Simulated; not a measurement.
# AgF (wurtzite type): Wannier functions and tight-binding models, part 2 of 4

Where do the localised orbitals of AgF (wurtzite type) sit, how far are they spread, and how do the settings change that? The runs, in order: PBE, anion s p, 6×6×2; PBE, anion s p, 12×12×4; PBE, anion p, 6×6×2; PBE, metal d and anion p, 6×6×2; PBE, metal d and anion p, disentangled, 6×6×2; PBE, metal d, 6×6×2; r2SCAN, anion s p, 6×6×2; r2SCAN, metal d and anion p, disentangled, 6×6×2; r2SCAN, metal d, 6×6×2; HSE06, anion s p, 6×6×2; HSE06, anion p, 6×6×2 (level, trial orbitals, Wannier mesh).

Plane waves, PAW. Earlier steps stand in the parts before.

## 4. PBE, anion p, 6×6×2

input.yaml

```yaml
crystal:
  lattice:
    - [3.0859289026, 0.0, 0.0]
    - [-1.5429644513, 2.672492824, 0.0]
    - [0.0, 0.0, 7.4438725983]
  atoms:
    - { symbol: Ag, position: [0.3333333333, 0.6666666667, 0.0432209598] }
    - { symbol: Ag, position: [0.6666666667, 0.3333333333, 0.5432209598] }
    - { symbol: F, position: [0.3333333333, 0.6666666667, 0.3317790402] }
    - { symbol: F, position: [0.6666666667, 0.3333333333, 0.8317790402] }
kpoints:
  mp_grid: { grid: [9, 9, 4] }
  band_path:
    path:
      - [[0.0, 0.0, 0.0], [0.5, 2.364251191792e-17, -1.214036166666e-33], [0.3333333333333, 0.3333333333333, -7.506889430578e-34], [0.0, 0.0, 0.0], [6.633108201862e-51, -3.316554100931e-51, 0.5], [0.5, 2.364251191792e-17, 0.5], [0.3333333333333, 0.3333333333333, 0.5], [6.633108201862e-51, -3.316554100931e-51, 0.5]]
      - [[0.5, 2.364251191792e-17, 0.5], [0.5, 2.364251191792e-17, -1.214036166666e-33]]
      - [[0.3333333333333, 0.3333333333333, 0.5], [0.3333333333333, 0.3333333333333, -7.506889430578e-34]]
    npoints: 10
hamiltonian:
  xc: pbe
scf:
  occupations: { method: fixed }
  n_extra_bands: 6
output:
  forces: false
  stress: false
  eigenvalues: true
  wannier:
    kmesh: [6, 6, 2]
    projections: [{ species: F, l: p, shell: 2 }]
    minimise: true
    write_hr: true
    conv_tol: 1.0e-08
    max_iter: 3000
  write_density: true
  write_potential: true
  elf: true
  volumetric_format: npy
```

Run with:

```console
dft run input.yaml --threads 4 --pin off --max-ram 3686MiB --backend cpu --events-out ev --progress --plain --runs-dir out
```

Standard output:

```text
Warning: RAYON_NUM_THREADS=4 ignored (pool sized by the plan → 4); use --threads N
scf.n_extra_bands = 6 over 26 filled bands (N_el = 52.0): the run solves 32 bands
Engine: dft, x86_64-unknown-linux-gnu
Pseudopotentials: kind: paw
Pseudopotential: Ag, paw, valence charge 19, recommended cutoff 420 eV (normal), Ag.paw
Pseudopotential: F, paw, valence charge 7, recommended cutoff 420 eV (normal), F.paw
Functional definition: PBE
  parameter kappa = 0.804
  parameter beta = 0.06672455060314922
  exchange = pbe_x(kappa = kappa, mu = beta*pi^2/3)
  correlation = pbe_c(beta = beta)
Crystal: 4 atoms, lattice volume = 61.391 Å³
Basis set: ecut = 420 eV, 1213 PW (Γ)
Bands: 32, of which v1, the nominal top of the filled ones, is band 26 counted from 1 (25 counted from 0)
Symmetry: 12 space group operations
Space group: P63mc (ITA 186), of the structure as read, at distance tolerance 3.9e-5 Å
k-points: 36 of 324 (time reversal used)
Non-local potential: Ag, projectors of the file, l = 0: 3, l = 1: 2, l = 2: 2, l = 3: 1
Non-local potential: F, projectors of the file, l = 0: 2, l = 1: 2, l = 2: 1
PAW form: soft (Blöchl's): semilocal exchange-correlation on the pseudo side does not see the compensation charge
PAW one-centre angular grid: Ag, 590 points (default); XC on 64 Gauss nodes
PAW one-centre angular grid: F, 110 points (default); XC on 64 Gauss nodes
Initial density: superposition of atomic densities (neutral atoms: chi_scale 0, normalization atom), corrected by the library's trained network
Initial wavefunctions: pseudopotential atomic-orbital guess
Functional: x = pbe(κ = 0.804, μ = 0.2195149727645171), c = pbe(β = 0.06672455060314922)
SCF iter   1: F=—  HF=-16795.828950 eV  |F-HF|=—  |Δ(HF+E_count)|=         —  Δρ=2.53e-3  dr2=2.90e-3  ethr=1.77e-3  ⟨swp⟩=4.1  Hψ=3491  notcnv=0  defer=139
preconditioner: auto → Resta (q_TF=auto, 2.654 Å⁻¹)  ε∞=5.7  [insulator: Δε(μ)=0.370 eV  Ē_g=13.050 eV  n_scr=24 (ndim 8)  ℏωp=28.4 eV  f_vac=0.103  ε∞_Penn≈5.7]
SCF iter   2: F=—  HF=-16795.830735 eV  |F-HF|=—  |Δ(HF+E_count)|=   1.79e-3  Δρ=1.48e-3  dr2=8.43e-4  ethr=5.57e-6  ⟨swp⟩=2.1  Hψ=2091  notcnv=0  defer=144
SCF iter   3: F=—  HF=-16795.831124 eV  |F-HF|=—  |Δ(HF+E_count)|=   3.89e-4  Δρ=7.71e-4  dr2=2.96e-4  ethr=1.62e-6  ⟨swp⟩=2.0  Hψ=1809  notcnv=0  defer=144
SCF iter   4: F=—  HF=-16795.831143 eV  |F-HF|=—  |Δ(HF+E_count)|=   1.92e-5  Δρ=1.73e-4  dr2=2.05e-5  ethr=5.70e-7  ⟨swp⟩=2.0  Hψ=1733  notcnv=0  defer=138
SCF iter   5: F=—  HF=-16795.831171 eV  |F-HF|=—  |Δ(HF+E_count)|=   2.73e-5  Δρ=5.78e-5  dr2=1.94e-6  ethr=3.95e-8  ⟨swp⟩=2.0  Hψ=1629  notcnv=0  defer=68
SCF iter   6: F=—  HF=-16795.831172 eV  |F-HF|=—  |Δ(HF+E_count)|=   1.35e-6  Δρ=2.38e-5  dr2=2.96e-7  ethr=3.73e-9  ⟨swp⟩=2.2  Hψ=1781  notcnv=0  defer=91
SCF iter   7: F=-16795.831172 eV  HF=-16795.831172 eV  |F-HF|=2.94e-8  |Δ(HF+E_count)|=   1.80e-7  Δρ=1.27e-5  dr2=6.74e-8  ethr=1.92e-10  ⟨swp⟩=8.6  Hψ=4015  notcnv=0
SCF 1 converged in 7 iterations: F = -16795.831172 eV  dr2 = 6.74e-8
NSCF: frozen V_eff on 93 k-points
NSCF: frozen V_eff on 17 k-points
the Wannier pass solved 17 of the 72 points of its mesh, and has the states at the others by symmetry: states obtained by the crystal's operations at points that were solved too leave a residual of 6.36e-13 eV (read by the count's bands and the next), within 6.67e-6 eV
SCF converged after 7 iterations
Free energy (F): -16795.831172 eV
Harris-Foulkes:  -16795.831172 eV  (|F-HF|=2.94e-8)
Internal energy: -16795.831172 eV  (E = F + TS)
E sigma→0 (E₀):  -16795.831172 eV
Fermi energy:    8.455572 eV
--- Per-component energies (eV) ---
  E_band       = -715.937453
  E_kinetic    = 1466.702261
  E_local      = -6516.283681  (includes V_loc(G=0)·N_el)
  E_nonlocal   = 314.400889
  E_hartree    = 2825.056205
  E_xc         = -525.192498
  E_vxc        = -668.630468  (∫ρ·V_xc dr)
  E_paw        = -8209.841921  (= ΣΔE_a)
  E_vpaw       = -962.228794  (= ΣTr[D̂ρ^β])
  E_aug_tail   = 0.004658  (compensation charges beyond the density's cutoff)
  E_ewald      = -6150.677085
  E_smearing   = -0.000000  (= −TS)
  E_closure    = -0.000000  (closes the sum)
  Σ components = -16795.831172   (vs F -16795.831172, Δ=0.00e0)
--- Band table (eV; the first three rows and the last of 36) ---
  k-point 0: bands = ["-80.9699", "-80.9699", "-44.4836", "-44.4836", "-44.4835", "-44.4835", "-44.4626", "-44.4599", "-13.3929", "-13.2996", "3.0797", "3.4810", "5.1673", "5.1673", "5.5164", "5.5164", "5.5501", "6.4710", "6.4710", "6.5406", "6.8940", "6.8940", "7.1247", "7.1247", "8.0465", "8.0465", "8.8227", "12.0489", "14.4173", "19.7586", "22.0912", "26.8671"]
  k-point 1: bands = ["-80.9699", "-80.9699", "-44.4836", "-44.4836", "-44.4835", "-44.4835", "-44.4622", "-44.4603", "-13.3794", "-13.3134", "3.1310", "3.4136", "5.2128", "5.2128", "5.4591", "5.4591", "5.6681", "6.3480", "6.4964", "6.4964", "6.7285", "6.7285", "7.3689", "7.3689", "7.9530", "7.9530", "9.2078", "11.2967", "15.3071", "18.6042", "23.4532", "26.9406"]
  k-point 2: bands = ["-80.9699", "-80.9699", "-44.4836", "-44.4836", "-44.4836", "-44.4836", "-44.4612", "-44.4612", "-13.3465", "-13.3465", "3.2643", "3.2643", "5.3299", "5.3299", "5.3299", "5.3299", "5.9769", "5.9769", "6.5773", "6.5773", "6.5773", "6.5773", "7.7013", "7.7013", "7.7013", "7.7013", "10.1372", "10.1372", "16.8979", "16.8979", "25.6360", "25.6360"]
  k-point 35: bands = ["-80.9650", "-80.9650", "-44.5246", "-44.5246", "-44.5240", "-44.5240", "-44.4537", "-44.4537", "-13.1126", "-13.1126", "3.6854", "3.6854", "4.2739", "4.2739", "4.6537", "4.6537", "6.4089", "6.4089", "6.5610", "6.5610", "7.3172", "7.3172", "7.5296", "7.5296", "8.2758", "8.2758", "15.9915", "15.9915", "16.2996", "16.2996", "17.0582", "17.0582"]
Wannier search: line search 1 of at most 3000: gauge-dependent spread (as the search counts it) 0.1843234 Å², largest recent change 3.0e-2 Å² and fall left 1.3e-5 Å² against conv_tol 1.0e-8 Å², 0 stops escaped
```

Wall time 3.9 s (4 threads of Intel Xeon Platinum 8259CL at 2.50GHz (Skylake/Cascade Lake), shared host); peak memory 0.46 GiB.

wannier.win, as written (k points left out):

```
! dft wannier90 interface
! projections by site (counted from 0) and shell: 2 2P, 3 2P
! states of the run's bands (counted from 1): 11-12, combinations of 13-26
! their least projectability: 0.5325
num_bands = 6
num_wann  = 6
num_iter  = 2000
conv_tol = 1e-8
conv_window = 5
guiding_centres = true
shell_list = 2 1
write_hr = true

begin unit_cell_cart
Ang
  3.085928902643743  0.0  0.0
  -1.5429644513218714  2.6724928239621173  0.0
  0.0  0.0  7.4438725983
end unit_cell_cart

begin atoms_frac
Ag  0.3333333333333333  0.6666666666666666  0.0432209598
Ag  0.6666666666666666  0.3333333333333333  0.5432209598
F  0.3333333333333333  0.6666666666666666  0.3317790402
F  0.6666666666666666  0.3333333333333333  0.8317790402
end atoms_frac

mp_grid = 6 6 2
```

wannier.win names the bands that the functions span: 11-12, combinations of 13-26 (counted from 1; 26 are filled). Combinations are drawn from entangled bands, so such a model needn't follow any one band.

The head of wannier.spreads.toml:

```toml
omega_i_ang2 = 9.488127708642338
omega_d_ang2 = 0.0086396491193842
omega_od_ang2 = 0.17361987084053732
omega_total_ang2 = 9.670387228602259
least_projectability = 0.532475076685156
b_vectors_match_mmn = true
n_iter = 34
converged = true
rejected_fitted_steps = 2
```

The functions (centres in Å, on-site energies from the top of the filled bands):

```
n       x      y      z  spread (Å²)  on-site (eV)  nearest atoms  distance (Å)
1  -0.063  1.745  2.527        1.612        -3.923             F3          0.09
2   0.063  1.745  2.527        1.612        -3.923             F3          0.09
3   0.000  1.854  2.527        1.612        -3.923             F3          0.09
4   1.606  0.927  6.249        1.612        -3.923             F4          0.09
5   1.480  0.927  6.249        1.612        -3.923             F4          0.09
6   1.543  0.818  6.249        1.612        -3.923             F4          0.09
```

The largest hoppings ⟨m, 0|H|n, R⟩, one of each Hermitian pair (signs follow the phases of the functions):

```
m  n      R  distance (Å)  t (eV)
4  5  0 0 0          0.13   0.454
1  2  0 0 0          0.13  -0.454
4  6  0 0 0          0.13   0.454
1  3  0 0 0          0.13  -0.454
2  3  0 0 0          0.13  -0.454
5  6  0 0 0          0.13  -0.454
1  2  1 0 0          3.21  -0.189
5  4  1 0 0          3.21   0.189
6  4  1 1 0          3.21   0.189
1  3  1 1 0          3.21  -0.189
2  3  0 1 0          3.21  -0.189
6  5  0 1 0          3.21  -0.189
5  6  0 1 0          2.96  -0.164
3  2  0 1 0          2.96  -0.164
```

Interpolated bands at the corners of the path, eV from the top of the filled bands:

```
point     e1     e2     e3     e4     e5     e6
    Γ  -5.38  -4.98  -2.60  -2.60  -2.40  -2.40
    M  -5.02  -4.97  -4.20  -4.04  -2.85  -2.63
    K  -4.82  -4.82  -3.73  -3.69  -3.69  -2.73
    Γ  -5.38  -4.98  -2.60  -2.60  -2.40  -2.40
    A  -5.19  -5.19  -2.60  -2.60  -2.60  -2.60
    L  -4.85  -4.85  -4.23  -4.23  -3.04  -3.04
    H  -4.77  -4.77  -3.77  -3.77  -3.57  -3.57
    A  -5.19  -5.19  -2.60  -2.60  -2.60  -2.60
    L  -4.85  -4.85  -4.23  -4.23  -3.04  -3.04
    M  -5.02  -4.97  -4.20  -4.04  -2.85  -2.63
    H  -4.77  -4.77  -3.77  -3.77  -3.57  -3.57
    K  -4.82  -4.82  -3.73  -3.69  -3.69  -2.73
```

Along the path each interpolated band stays within 0.07, 0.04, 0.30, 0.30, 0.43, 0.80 eV of the nearest computed level, from the lowest band up.

## 5. PBE, metal d and anion p, 6×6×2

input.yaml, as its differences from that of step 4:

```diff
@@ -29,3 +29,3 @@
     kmesh: [6, 6, 2]
-    projections: [{ species: F, l: p, shell: 2 }]
+    projections: [{ species: Ag, l: d, shell: 4 }, { species: F, l: p, shell: 2 }]
     minimise: true
@@ -34,5 +34 @@
     max_iter: 3000
-  write_density: true
-  write_potential: true
-  elf: true
-  volumetric_format: npy
```

Run with:

```console
dft run input.yaml --threads 4 --pin off --max-ram 3686MiB --backend cpu --events-out ev --progress --plain --runs-dir out
```

Standard output:

```text
Warning: RAYON_NUM_THREADS=4 ignored (pool sized by the plan → 4); use --threads N
scf.n_extra_bands = 6 over 26 filled bands (N_el = 52.0): the run solves 32 bands
[... 9 set-up lines as earlier in the session ...]
Crystal: 4 atoms, lattice volume = 61.391 Å³
Basis set: ecut = 420 eV, 1213 PW (Γ)
Bands: 32, of which v1, the nominal top of the filled ones, is band 26 counted from 1 (25 counted from 0)
[... 2 set-up lines as earlier in the session ...]
k-points: 36 of 324 (time reversal used)
[... 8 set-up lines as earlier in the session ...]
SCF iter   1: F=—  HF=-16795.828950 eV  |F-HF|=—  |Δ(HF+E_count)|=         —  Δρ=2.53e-3  dr2=2.90e-3  ethr=1.77e-3  ⟨swp⟩=4.1  Hψ=3491  notcnv=0  defer=139
preconditioner: auto → Resta (q_TF=auto, 2.654 Å⁻¹)  ε∞=5.7  [insulator: Δε(μ)=0.370 eV  Ē_g=13.050 eV  n_scr=24 (ndim 8)  ℏωp=28.4 eV  f_vac=0.103  ε∞_Penn≈5.7]
SCF iter   2: F=—  HF=-16795.830735 eV  |F-HF|=—  |Δ(HF+E_count)|=   1.79e-3  Δρ=1.48e-3  dr2=8.43e-4  ethr=5.57e-6  ⟨swp⟩=2.1  Hψ=2091  notcnv=0  defer=144
SCF iter   3: F=—  HF=-16795.831124 eV  |F-HF|=—  |Δ(HF+E_count)|=   3.89e-4  Δρ=7.71e-4  dr2=2.96e-4  ethr=1.62e-6  ⟨swp⟩=2.0  Hψ=1809  notcnv=0  defer=144
SCF iter   4: F=—  HF=-16795.831143 eV  |F-HF|=—  |Δ(HF+E_count)|=   1.92e-5  Δρ=1.73e-4  dr2=2.05e-5  ethr=5.70e-7  ⟨swp⟩=2.0  Hψ=1733  notcnv=0  defer=138
SCF iter   5: F=—  HF=-16795.831171 eV  |F-HF|=—  |Δ(HF+E_count)|=   2.73e-5  Δρ=5.78e-5  dr2=1.94e-6  ethr=3.95e-8  ⟨swp⟩=2.0  Hψ=1629  notcnv=0  defer=68
SCF iter   6: F=—  HF=-16795.831172 eV  |F-HF|=—  |Δ(HF+E_count)|=   1.35e-6  Δρ=2.38e-5  dr2=2.96e-7  ethr=3.73e-9  ⟨swp⟩=2.2  Hψ=1781  notcnv=0  defer=91
SCF iter   7: F=-16795.831172 eV  HF=-16795.831172 eV  |F-HF|=2.94e-8  |Δ(HF+E_count)|=   1.80e-7  Δρ=1.27e-5  dr2=6.74e-8  ethr=1.92e-10  ⟨swp⟩=8.6  Hψ=4015  notcnv=0
SCF 1 converged in 7 iterations: F = -16795.831172 eV  dr2 = 6.74e-8
NSCF: frozen V_eff on 93 k-points
NSCF: frozen V_eff on 17 k-points
the Wannier pass solved 17 of the 72 points of its mesh, and has the states at the others by symmetry: states obtained by the crystal's operations at points that were solved too leave a residual of 6.36e-13 eV (read by the count's bands and the next), within 6.67e-6 eV
SCF converged after 7 iterations
Free energy (F): -16795.831172 eV
Harris-Foulkes:  -16795.831172 eV  (|F-HF|=2.94e-8)
Internal energy: -16795.831172 eV  (E = F + TS)
E sigma→0 (E₀):  -16795.831172 eV
Fermi energy:    8.455572 eV
--- Per-component energies (eV) ---
  E_band       = -715.937453
  E_kinetic    = 1466.702261
  E_local      = -6516.283681  (includes V_loc(G=0)·N_el)
  E_nonlocal   = 314.400889
  E_hartree    = 2825.056205
  E_xc         = -525.192498
  E_vxc        = -668.630468  (∫ρ·V_xc dr)
  E_paw        = -8209.841921  (= ΣΔE_a)
  E_vpaw       = -962.228794  (= ΣTr[D̂ρ^β])
  E_aug_tail   = 0.004658  (compensation charges beyond the density's cutoff)
  E_ewald      = -6150.677085
  E_smearing   = -0.000000  (= −TS)
  E_closure    = -0.000000  (closes the sum)
  Σ components = -16795.831172   (vs F -16795.831172, Δ=0.00e0)
--- Band table (eV; the first three rows and the last of 36) ---
  k-point 0: bands = ["-80.9699", "-80.9699", "-44.4836", "-44.4836", "-44.4835", "-44.4835", "-44.4626", "-44.4599", "-13.3929", "-13.2996", "3.0797", "3.4810", "5.1673", "5.1673", "5.5164", "5.5164", "5.5501", "6.4710", "6.4710", "6.5406", "6.8940", "6.8940", "7.1247", "7.1247", "8.0465", "8.0465", "8.8227", "12.0489", "14.4173", "19.7586", "22.0912", "26.8671"]
  k-point 1: bands = ["-80.9699", "-80.9699", "-44.4836", "-44.4836", "-44.4835", "-44.4835", "-44.4622", "-44.4603", "-13.3794", "-13.3134", "3.1310", "3.4136", "5.2128", "5.2128", "5.4591", "5.4591", "5.6681", "6.3480", "6.4964", "6.4964", "6.7285", "6.7285", "7.3689", "7.3689", "7.9530", "7.9530", "9.2078", "11.2967", "15.3071", "18.6042", "23.4532", "26.9406"]
  k-point 2: bands = ["-80.9699", "-80.9699", "-44.4836", "-44.4836", "-44.4836", "-44.4836", "-44.4612", "-44.4612", "-13.3465", "-13.3465", "3.2643", "3.2643", "5.3299", "5.3299", "5.3299", "5.3299", "5.9769", "5.9769", "6.5773", "6.5773", "6.5773", "6.5773", "7.7013", "7.7013", "7.7013", "7.7013", "10.1372", "10.1372", "16.8979", "16.8979", "25.6360", "25.6360"]
  k-point 35: bands = ["-80.9650", "-80.9650", "-44.5246", "-44.5246", "-44.5240", "-44.5240", "-44.4537", "-44.4537", "-13.1126", "-13.1126", "3.6854", "3.6854", "4.2739", "4.2739", "4.6537", "4.6537", "6.4089", "6.4089", "6.5610", "6.5610", "7.3172", "7.3172", "7.5296", "7.5296", "8.2758", "8.2758", "15.9915", "15.9915", "16.2996", "16.2996", "17.0582", "17.0582"]
Wannier search: line search 1 of at most 3000: gauge-dependent spread (as the search counts it) 0.4224940 Å², largest recent change 1.5e-1 Å² and fall left 1.1e-4 Å² against conv_tol 1.0e-8 Å², 0 stops escaped
WARN: <dir> 602 periodic images of 516 elements of H(R) lie 4.88e-4 to 1.95e-3 Å beyond their element's nearest image, near the 9.77e-4 Å window within which an element is shared among its images; whether they share it moves the interpolated H(k) by 2.1e-3 eV (Frobenius norm, root mean square over the Brillouin zone); at the model's own mesh points H(k) does not change
```

Run time: 4.4 s. Hardware: 4 threads of Intel Xeon Platinum 8259CL at 2.50GHz (Skylake/Cascade Lake), shared host; peak memory 0.4 GiB.

wannier.win, as written (k points left out):

```
! dft wannier90 interface
! projections by site (counted from 0) and shell: 0 4D, 1 4D, 2 2P, 3 2P
! states of the run's bands (counted from 1): 11-26
! their least projectability: 0.6289
num_bands = 16
num_wann  = 16
num_iter  = 2000
conv_tol = 1e-8
conv_window = 5
guiding_centres = true
shell_list = 2 1
write_hr = true

begin unit_cell_cart
Ang
  3.085928902643743  0.0  0.0
  -1.5429644513218714  2.6724928239621173  0.0
  0.0  0.0  7.4438725983
end unit_cell_cart

begin atoms_frac
Ag  0.3333333333333333  0.6666666666666666  0.0432209598
Ag  0.6666666666666666  0.3333333333333333  0.5432209598
F  0.3333333333333333  0.6666666666666666  0.3317790402
F  0.6666666666666666  0.3333333333333333  0.8317790402
end atoms_frac

mp_grid = 6 6 2
```

wannier.win names the bands that the functions span: 11-26 (counted from 1; 26 are filled).

The head of wannier.spreads.toml:

```toml
omega_i_ang2 = 11.720301084924529
omega_d_ang2 = 0.007507064693996648
omega_od_ang2 = 0.407452287436046
omega_total_ang2 = 12.135260437054571
least_projectability = 0.6288695929194575
b_vectors_match_mmn = true
n_iter = 52
converged = true
rejected_fitted_steps = 0
```

The functions (centres in Å, on-site energies from the top of the filled bands):

```
 n       x      y      z  spread (Å²)  on-site (eV)  nearest atoms  distance (Å)
 1  -0.001  1.782  0.320        0.816        -1.870            Ag1          0.00
 2  -0.005  1.784  0.342        0.700        -1.639            Ag1          0.02
 3   0.001  1.781  0.341        0.698        -1.642            Ag1          0.02
 4   0.002  1.781  0.320        0.817        -1.869            Ag1          0.00
 5   0.002  1.780  0.320        0.817        -1.869            Ag1          0.00
 6   1.545  0.893  4.041        0.817        -1.869            Ag2          0.00
 7   1.544  0.891  4.063        0.698        -1.642            Ag2          0.02
 8   1.538  0.888  4.063        0.700        -1.639            Ag2          0.02
 9   1.545  0.891  4.041        0.817        -1.869            Ag2          0.00
10   1.542  0.891  4.042        0.816        -1.870            Ag2          0.00
11   0.000  1.782  2.429        0.893        -4.018             F3          0.04
12   0.000  1.775  2.489        0.664        -3.046             F3          0.02
13   0.000  1.788  2.489        0.664        -3.045             F3          0.02
14   1.543  0.891  6.151        0.893        -4.018             F4          0.04
15   1.543  0.897  6.211        0.664        -3.046             F4          0.02
16   1.543  0.884  6.211        0.664        -3.045             F4          0.02
```

The largest hoppings ⟨m, 0|H|n, R⟩, one of each Hermitian pair (signs follow the phases of the functions):

```
 m   n      R  distance (Å)  t (eV)
 9  14  0 0 0          2.11  -0.589
 5  11  0 0 0          2.11   0.589
 4  11  0 0 0          2.11  -0.588
 6  14  0 0 0          2.11   0.588
10  14  0 0 0          2.11   0.581
 1  11  0 0 0          2.11   0.581
 3  13  0 0 0          2.15  -0.541
 2  12  0 0 0          2.15  -0.539
 8  12  1 0 0          2.38  -0.532
 7  16  0 0 0          2.15   0.530
13   7  0 1 0          2.37   0.529
 8  15  0 0 0          2.15  -0.528
 7  12  0 0 0          2.38  -0.515
 8  11  1 0 0          2.42   0.471
```

Interpolated bands at the corners of the path, eV from the top of the filled bands (the lowest 8 left out):

```
point     e9    e10    e11    e12    e13    e14    e15    e16
    Γ  -1.99  -1.92  -1.56  -1.56  -1.33  -1.33  -0.41  -0.41
    M  -1.86  -1.46  -1.37  -0.99  -0.92  -0.24  -0.24  -0.17
    K  -1.79  -1.79  -1.60  -1.41  -1.41  -0.36  -0.09  -0.09
    Γ  -1.99  -1.92  -1.56  -1.56  -1.33  -1.33  -0.41  -0.41
    A  -1.88  -1.88  -1.88  -1.88  -0.75  -0.75  -0.75  -0.75
    L  -1.29  -1.29  -1.03  -1.03  -0.66  -0.66  -0.39  -0.39
    H  -1.90  -1.90  -1.14  -1.14  -0.93  -0.93  -0.18  -0.18
    A  -1.88  -1.88  -1.88  -1.88  -0.75  -0.75  -0.75  -0.75
    L  -1.29  -1.29  -1.03  -1.03  -0.66  -0.66  -0.39  -0.39
    M  -1.86  -1.46  -1.37  -0.99  -0.92  -0.24  -0.24  -0.17
    H  -1.90  -1.90  -1.14  -1.14  -0.93  -0.93  -0.18  -0.18
    K  -1.79  -1.79  -1.60  -1.41  -1.41  -0.36  -0.09  -0.09
```

Along the path each interpolated band stays within 0.01, 0.01, 0.00, 0.01, 0.00, 0.00, 0.00, 0.01, 0.00, 0.00, 0.00, 0.00 and so on, 0.02 at most for the rest, eV of the nearest computed level, from the lowest band up.

(Continued in part 3 of 4.)
